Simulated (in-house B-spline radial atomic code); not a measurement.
**Rh¹⁶⁺: a test of the cap on iterations**

How far can the cap on iterations be changed before the Rh¹⁶⁺ run goes wrong?

Method: non-relativistic TPSS, spin-polarised, spherical fractional occupations, point nucleus, basis-set limit. Code: in-house B-spline radial atomic code version 1.

## (1) The system

```
element       : rhodium (Z = 45)
charge        : +16
electrons     : 29
configuration : [Ar] 3d10 4s1
Hamiltonian   : non-relativistic
nucleus       : point
```

Outer shells as boxes (Hund's rule):

[Ar] 3d10 4s1
```
[Ar] core
3d [↑↓][↑↓][↑↓][↑↓][↑↓]
4s [↑ ]
```

Where spins are not typed, each open shell is filled with up spins first.

A run counts as converged when the orbital gradient is under the tolerance times 45 hartree (or under the basis's noise floor) and the energy moved by less than 1e-8 hartree times the root of its size. Energy differences under 1e-05 hartree are noise.

## (2) Reference run with standard settings

Settings, as recorded:

```ini
Z = 45
electrons = 29.0
configuration = [Ar] 3d10 4s1
hamiltonian = nr
method = tpss,tpss
spin_polarised = True
knot_spacing = 0.22
spline_order = 8
gauss_points = 12
box_radius = 3.59
max_iterations = 70
damping = 0.5
damped_steps = 3
diis_vectors = 10
tolerance = 1e-08
start = Thomas-Fermi
```

On the command line:

```console
$ python run_scf.py task.json out
```

One command runs all members of the session, one after another, from task.json.

The program writes no log. Results of the run, from its result record (rounded, main fields):

```text
{
  "status": "converged",
  "scf [iteration, energy, orbital gradient]": [
    [1, -4593.11101928, 0.0655],
    [2, -4593.11319985, 0.00234],
    [3, -4593.11322312, 0.000781],
    [4, -4593.1132248, 0.000288],
    [5, -4593.11322492, 6.45e-05],
    [6, -4593.11322495, 9.75e-06],
    [7, -4593.11322495, 4.28e-08]
  ],
  "energy [hartree]": {"total": -4593.11322495, "kinetic": 4591.65028715, "nuclear": -10497.1323763, "coulomb": 1435.72892861, "xc": -123.360064429},
  "orbitals [hartree, bohr; first row names the columns]": [
    ["name", "occ", "eps", "<r>"],
    ["1s up", 1.0, -837.81939, 0.033834],
    ["1s down", 1.0, -837.8067, 0.033834],
    ["2s up", 1.0, -131.45766, 0.147],
    ["2s down", 1.0, -131.44876, 0.147],
    ["2p up", 3.0, -122.8985, 0.12578],
    ["2p down", 3.0, -122.88901, 0.12578],
    ["3s up", 1.0, -34.642979, 0.3982],
    ["3s down", 1.0, -34.620379, 0.39792],
    ["3p up", 3.0, -31.237554, 0.39025],
    ["3p down", 3.0, -31.214501, 0.38992],
    ["3d up", 5.0, -25.025469, 0.36153],
    ["3d down", 5.0, -25.004174, 0.36106],
    ["4s up", 1.0, -14.592244, 0.86553]
  ],
  "sum_r [bohr^k]": {"-1": 233.2696, "1": 8.731444, "2": 3.973484},
  "density_at_nucleus [bohr^-3]": 63793.71,
  "spin_density_at_nucleus [bohr^-3]": 142.1663,
  "mass_velocity [hartree]": -329.7693,
  "darwin [hartree]": 240.127
}
```

It took 0.34 s on 1 thread, shared host.

Meta-GGA runs start from a PBE run whose iterations are not counted.

## (3) Cap on iterations 3

Settings: those of step 2 with these lines changed.

```diff
@@ -10,3 +10,3 @@
 box_radius = 3.59
-max_iterations = 70
+max_iterations = 3
 damping = 0.5
```

Results of the run:

```text
{
  "status": "not_converged",
  "scf [iteration, energy, orbital gradient]": [
    [1, -4593.11101928, 0.0655],
    [2, -4593.11319985, 0.00234],
    [3, -4593.11322312, 0.000781]
  ],
  "energy [hartree]": {"total": -4593.11322311, "kinetic": 4591.55961524, "nuclear": -10497.0023324, "coulomb": 1435.68703707, "xc": -123.357543038}
}
```

Run time: 0.11 s. Hardware: 1 thread, shared host.

Not converged after 3 iterations; the orbital gradient stood at 0.00078, so this energy is not a result. It was still falling, so a higher cap would help.

## (4) Cap on iterations 8

Settings: those of step 3 with these lines changed.

```diff
@@ -10,3 +10,3 @@
 box_radius = 3.59
-max_iterations = 3
+max_iterations = 8
 damping = 0.5
```

Results of the run:

```text
{
  "status": "converged",
  "scf [iteration, energy, orbital gradient]": [
    [1, -4593.11101928, 0.0655],
    [2, -4593.11319985, 0.00234],
    [3, -4593.11322312, 0.000781],
    [4, -4593.1132248, 0.000288],
    [5, -4593.11322492, 6.45e-05],
    [6, -4593.11322495, 9.75e-06],
    [7, -4593.11322495, 4.28e-08]
  ],
  "energy [hartree]": {"total": -4593.11322495, "kinetic": 4591.65028715, "nuclear": -10497.1323763, "coulomb": 1435.72892861, "xc": -123.360064429},
  "orbitals [hartree, bohr; first row names the columns]": [
    ["name", "occ", "eps", "<r>"],
    ["1s up", 1.0, -837.81939, 0.033834],
    ["1s down", 1.0, -837.8067, 0.033834],
    ["2s up", 1.0, -131.45766, 0.147],
    ["2s down", 1.0, -131.44876, 0.147],
    ["2p up", 3.0, -122.8985, 0.12578],
    ["2p down", 3.0, -122.88901, 0.12578],
    ["3s up", 1.0, -34.642979, 0.3982],
    ["3s down", 1.0, -34.620379, 0.39792],
    ["3p up", 3.0, -31.237554, 0.39025],
    ["3p down", 3.0, -31.214501, 0.38992],
    ["3d up", 5.0, -25.025469, 0.36153],
    ["3d down", 5.0, -25.004174, 0.36106],
    ["4s up", 1.0, -14.592244, 0.86553]
  ],
  "sum_r [bohr^k]": {"-1": 233.2696, "1": 8.731444, "2": 3.973484},
  "energy_minus_base [hartree]": 4.00177669e-11
}
```

It took 0.16 s on 1 thread, shared host.

energy_minus_base is the energy less that of the reference run.

## (5) Cap on iterations 12

Settings: those of step 4 with these lines changed.

```diff
@@ -10,3 +10,3 @@
 box_radius = 3.59
-max_iterations = 8
+max_iterations = 12
 damping = 0.5
```

Results of the run:

```text
{
  "status": "converged",
  "scf [iteration, energy, orbital gradient]": [
    [1, -4593.11101928, 0.0655],
    [2, -4593.11319985, 0.00234],
    [3, -4593.11322312, 0.000781],
    [4, -4593.1132248, 0.000288],
    [5, -4593.11322492, 6.45e-05],
    [6, -4593.11322495, 9.75e-06],
    [7, -4593.11322495, 4.28e-08]
  ],
  "energy [hartree]": {"total": -4593.11322495, "kinetic": 4591.65028715, "nuclear": -10497.1323763, "coulomb": 1435.72892861, "xc": -123.360064429},
  "orbitals [hartree, bohr; first row names the columns]": [
    ["name", "occ", "eps", "<r>"],
    ["1s up", 1.0, -837.81939, 0.033834],
    ["1s down", 1.0, -837.8067, 0.033834],
    ["2s up", 1.0, -131.45766, 0.147],
    ["2s down", 1.0, -131.44876, 0.147],
    ["2p up", 3.0, -122.8985, 0.12578],
    ["2p down", 3.0, -122.88901, 0.12578],
    ["3s up", 1.0, -34.642979, 0.3982],
    ["3s down", 1.0, -34.620379, 0.39792],
    ["3p up", 3.0, -31.237554, 0.39025],
    ["3p down", 3.0, -31.214501, 0.38992],
    ["3d up", 5.0, -25.025469, 0.36153],
    ["3d down", 5.0, -25.004174, 0.36106],
    ["4s up", 1.0, -14.592244, 0.86553]
  ],
  "sum_r [bohr^k]": {"-1": 233.2696, "1": 8.731444, "2": 3.973484},
  "energy_minus_base [hartree]": 4.00177669e-11
}
```

It took 0.16 s on 1 thread, shared host.

## (6) Results

| run | outcome | iterations | energy less the reference (hartree) |
| --- | --- | --- | --- |
| reference | converged | 7 | 0 |
| cap on iterations 3 | not converged | 3 | - |
| cap on iterations 8 | converged | 7 | below noise |
| cap on iterations 12 | converged | 7 | below noise |

**Reading.** Of 3 changed inputs, 2 gave the reference energy within 1e-05 hartree and 1 did not converge.
